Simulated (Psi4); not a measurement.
# TPSS/def2-TZVP (core potential, sweep point 3) run of TeOF2 (SMILES O=[Te](F)F)

What is the vertical electron affinity of TeOF2 at TPSS/def2-TZVP (core potential, sweep point 3)? 

The calculation is run with Psi4 1.11.

## 1. The molecule

TeOF2 has 4 atoms, charge 0, and is taken as a singlet. SMILES: `O=[Te](F)F`. The shape comes from GFN2-xTB, which is rough for such elements, and wasn't checked as a minimum.

Bond lengths: Te1–O2 1.729 Å, Te1–F3 1.955 Å, Te1–F4 1.955 Å. Angles: O2–Te1–F3 100.5°, O2–Te1–F4 100.6°, F3–Te1–F4 86.2°.

## 2. The energy at TPSS/def2-TZVP (core potential, sweep point 3)

job.in reads:

```
memory 1.6 GB

molecule mol {
  0 1
  Te     0.22183495     0.00512116     1.37271595
  O      3.07072936    -0.05650281    -0.22578448
  F     -1.60027677     2.54931613    -0.59118192
  F     -1.69226864    -2.49793448    -0.55576845
  units au
  symmetry c1
}

set {
  basis                def2-TZVP
  puream               true
  scf_type             pk
  dft_radial_points    99
  dft_spherical_points 590
}

result, w = energy("tpss", return_wfn=True)
print_variables()
```

Run with:

```bash
$ psi4 -n 1 job.in job.out
```

job.out:

```text
[...]
    !!!  WARNING: ECP capability is in beta. Please check occupations closely.  !!!
[...]
  Running in c1 symmetry.
[...]
  Nuclear repulsion =  218.598089581660133
[...]
  Multiplicity = 1
[...]
  Nalpha       = 25
  Nbeta        = 25
[...]
    Number of basis functions: 143
[...]
   @RKS iter   1:  -542.59540043042057   -1.95810e+00   7.25720e-03 DIIS/ADIIS
[...]
   @RKS iter  12:  -542.98741465954129   -1.38391e-07   8.36691e-07 DIIS
[...]
    Orbital Energies [Eh]
    ---------------------
    Doubly Occupied:
       1A    -24.410754     2A    -24.410705     3A    -18.911122
       4A     -6.205405     5A     -4.372388     6A     -4.370094
       7A     -4.362459     8A     -1.635937     9A     -1.635149
      10A     -1.631778    11A     -1.628129    12A     -1.625777
      13A     -1.105524    14A     -1.084491    15A     -0.925743
      16A     -0.611168    17A     -0.444955    18A     -0.430576
      19A     -0.400646    20A     -0.375698    21A     -0.365580
      22A     -0.355066    23A     -0.331844    24A     -0.312114
      25A     -0.296836
[...]
  @RKS Final Energy:  -542.98741465954129
   => Energetics <=
    Nuclear Repulsion Energy =            218.5980895816601333
    One-Electron Energy =               -1284.4399947703368525
    Two-Electron Energy =                 573.1011231054905011
    DFT Exchange-Correlation Energy =     -50.2466325763550898
    Empirical Dispersion Energy =           0.0000000000000000
    VV10 Nonlocal Energy =                  0.0000000000000000
    Total Energy =                       -542.9874146595412867
[...]
 Multipole Moments:
 ------------------------------------------------------------------------------------
     Multipole            Electronic (a.u.)      Nuclear  (a.u.)        Total (a.u.)
 ------------------------------------------------------------------------------------
 L = 1.  Multiply by 2.5417464519 to convert [e a0] to [Debye]
 Dipole X            :          3.8093363           -3.9248896           -0.1155533
 Dipole Y            :          0.0801052           -0.0672482            0.0128571
 Dipole Z            :         22.4186805          -20.7617934            1.6568871
 Magnitude           :                                                    1.6609614
[...]
```

It took 41 s on 1 thread of Intel Xeon 6975P-C (Granite Rapids), shared host; peak memory 1.1 GiB.

## 3. The doublet anion

job.in reads:

```
memory 1600 MB

molecule m {
  -1 2
  Te     0.22183495     0.00512116     1.37271595
  O      3.07072936    -0.05650281    -0.22578448
  F     -1.60027677     2.54931613    -0.59118192
  F     -1.69226864    -2.49793448    -0.55576845
  units au
  symmetry c1
}

set basis def2-TZVP
set reference uks
set puream true
set scf_type pk
set dft_radial_points 99
set dft_spherical_points 590
set maxiter 100

energy('tpss')
```

Run with:

```bash
$ psi4 -i job.in -o job.out -n 1
```

job.out:

```text
[...]
    !!!  WARNING: ECP capability is in beta. Please check occupations closely.  !!!
[...]
  Running in c1 symmetry.
[...]
  Nuclear repulsion =  218.598089581660133
[...]
  Multiplicity = 2
[...]
  Nalpha       = 26
  Nbeta        = 25
[...]
    Number of basis functions: 143
[...]
   @UKS iter   1:  -542.41964538226125   -1.78234e+00   8.52298e-03 DIIS/ADIIS
[...]
   @UKS iter  12:  -543.01352322578362   -9.26480e-09   5.68155e-07 DIIS
[...]
   @S^2 Observed:                7.524388110E-01
[...]
    Orbital Energies [Eh]
    ---------------------
    Alpha Occupied:
       1A    -24.166432     2A    -24.166366     3A    -18.650963
       4A     -5.925467     5A     -4.093356     6A     -4.086979
       7A     -4.085072     8A     -1.357680     9A     -1.355530
      10A     -1.354318    11A     -1.349061    12A     -1.346950
      13A     -0.870109    14A     -0.850247    15A     -0.676647
      16A     -0.362408    17A     -0.209612    18A     -0.192861
      19A     -0.166660    20A     -0.144400    21A     -0.136167
      22A     -0.125359    23A     -0.093070    24A     -0.075108
      25A     -0.056738    26A      0.086758
    Alpha Virtual:
[...]
  @UKS Final Energy:  -543.01352322578362
   => Energetics <=
    Nuclear Repulsion Energy =            218.5980895816601333
    One-Electron Energy =               -1297.1657319721969088
    Two-Electron Energy =                 586.1279506578756582
    DFT Exchange-Correlation Energy =     -50.5738314931224622
    Empirical Dispersion Energy =           0.0000000000000000
    VV10 Nonlocal Energy =                  0.0000000000000000
    Total Energy =                       -543.0135232257836151
[...]
 Multipole Moments:
 ------------------------------------------------------------------------------------
     Multipole            Electronic (a.u.)      Nuclear  (a.u.)        Total (a.u.)
 ------------------------------------------------------------------------------------
 L = 1.  Multiply by 2.5417464519 to convert [e a0] to [Debye]
 Dipole X            :          3.5544231           -3.9248896           -0.3704665
 Dipole Y            :          0.0821942           -0.0672482            0.0149460
 Dipole Z            :         22.0254324          -20.7617934            1.2636389
 Magnitude           :                                                    1.3169101
[...]
```

Wall time 49 s (1 thread of Intel Xeon 6975P-C (Granite Rapids), shared host); peak memory 1.1 GiB.

## 4. Results

Level: TPSS/def2-TZVP (core potential, sweep point 3).

| quantity | value |
| --- | --- |
| singlet TeOF2: total energy | -542.98741 Eh |
| singlet TeOF2: dipole moment | 4.22 D |
| singlet TeOF2: HOMO energy | -8.08 eV |
| singlet TeOF2: LUMO energy | -3.81 eV |
| singlet TeOF2: HOMO–LUMO gap | 4.27 eV |
| doublet anion: total energy | -543.01352 Eh |
| doublet anion: HOMO energy (highest over α and β) | 2.36 eV |
| doublet anion: LUMO energy (lowest over α and β) | 3.48 eV |
| doublet anion: ⟨S²⟩ | 0.752 |
| vertical electron affinity (to the doublet anion) | 0.710 eV |

At fixed nuclei the extra electron is bound by 0.71 eV (16.4 kcal/mol). The basis has no diffuse functions, so the error can be as large as this value. The HOMO (doublet anion) lies at positive energy, 2.36 eV, as semi-local functionals often give for anions; only total energies tell whether the electron is bound.
